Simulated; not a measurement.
## AsH₃O₂, SMILES O[AsH]O: a saddle search for pyramidal inversion, step by step

Program: the program's Python interface.

Notebook, run cell by cell (the value of a cell's last expression is shown):

```python
import dft
import numpy as np
```

```python
mol = (
    dft.Crystal.molecule()
    .atom("O", (-1.1536, -0.5189, -0.2368))
    .atom("As", (0.4797, 0.1557, -0.6236))
    .atom("O", (0.9905, -0.0472, 1.1087))
    .atom("H", (-1.6416, -0.3093, -1.0847))
    .atom("H", (0.0496, 1.6323, -0.3899))
    .atom("H", (1.3175, -0.9766, 1.1801))
)
```

```python
setup = mol.calculation().basis(gaussian="def2-SVP").functional("pbe0", dispersion="d3bj")
symbols = [site.symbol for site in mol.cartesian_sites]
start = np.array([site.position_ang for site in mol.cartesian_sites], dtype=float)
data = setup.relax(force_tolerance=0.005).run(threads=1).report
end = np.array(data["positions_ang"])
```

```python
# start with the apex atom pushed most of the way into the plane of its neighbours
a, b, d = end[[0, 2, 4]]
normal = np.cross(b - a, d - a)
normal /= np.linalg.norm(normal)
flat = end.copy()
flat[1] -= 0.8 * ((end[1] - a) @ normal) * normal
guess = np.zeros_like(flat)
guess[1] = normal
near = dft.Crystal.molecule()
for symbol, place in zip(symbols, flat):
    near = near.atom(symbol, place.tolist())
search = (
    near.calculation()
    .basis(gaussian="def2-SVP")
    .functional("pbe0", dispersion="d3bj")
    .saddle(mode_guess=guess.tolist(), force_tolerance=0.01, max_steps=40)
)
steps = []
top = search.session().plan().execute(on_event=lambda e: steps.append(e["data"]) if e["event"] == "saddle_step" else None).report
for s in steps:
    print(f"step {s['step']:2d}  E = {s['lagrangian_ev']:.5f} eV  force {s['allowed_force_max_ev_ang']:.4f} eV/A  curvature {s['curvature_ev_ang2']:.3f} eV/A^2")
print(f"minimum {data['free_energy_ev']:.5f} eV, saddle {top['free_energy_ev']:.5f} eV")
print(f"electronic barrier {23.060548 * (top['free_energy_ev'] - data['free_energy_ev']):.2f} kcal/mol")
saddle = np.array(top["positions_ang"])
print("final positions (A) and the move of each atom")
for symbol, xyz, old in zip(symbols, saddle, end):
    print(f"{symbol:2s} {xyz[0]:10.5f} {xyz[1]:10.5f} {xyz[2]:10.5f}   {np.linalg.norm(xyz - old):7.4f}")
```

    step  1  E = -64956.22004 eV  force 9.6647 eV/A  curvature -53.241 eV/A^2
    step  2  E = -64957.67435 eV  force 3.9551 eV/A  curvature -52.050 eV/A^2
    step  3  E = -64958.43804 eV  force 1.4933 eV/A  curvature -45.565 eV/A^2
    step  4  E = -64958.56778 eV  force 0.9856 eV/A  curvature -43.316 eV/A^2
    step  5  E = -64958.58682 eV  force 0.3559 eV/A  curvature -42.456 eV/A^2
    step  6  E = -64958.59116 eV  force 0.0741 eV/A  curvature -42.524 eV/A^2
    step  7  E = -64958.59182 eV  force 0.0532 eV/A  curvature -42.543 eV/A^2
    step  8  E = -64958.59310 eV  force 0.0738 eV/A  curvature -42.552 eV/A^2
    step  9  E = -64958.59303 eV  force 0.0340 eV/A  curvature -42.572 eV/A^2
    step 10  E = -64958.59301 eV  force 0.0035 eV/A  curvature -42.449 eV/A^2
    minimum -64961.91310 eV, saddle -64958.59302 eV
    electronic barrier 76.56 kcal/mol
    final positions (A) and the move of each atom
    O    -1.59671   -0.18006   -0.33560    0.3149
    As   -0.04836    0.56473    0.10708    0.8779
    O     0.88229   -0.27963    1.35968    0.3150
    H    -1.41349   -0.81134   -1.04172    0.2015
    H     0.41549    1.81891   -0.49754    0.3262
    H     1.43890   -0.92591    0.90890    0.2015

Caveats:
- Total energies depend on the basis set; only differences at equal settings carry meaning.
- The energies are electronic: no zero-point or thermal terms, and the basis set is short of its limit. No separate frequency run checks the order of the saddle point.
- Hardware and time: 2.7 min on 1 thread of Arm Neoverse V1, with other jobs on the host, peak memory 0.22 GiB.
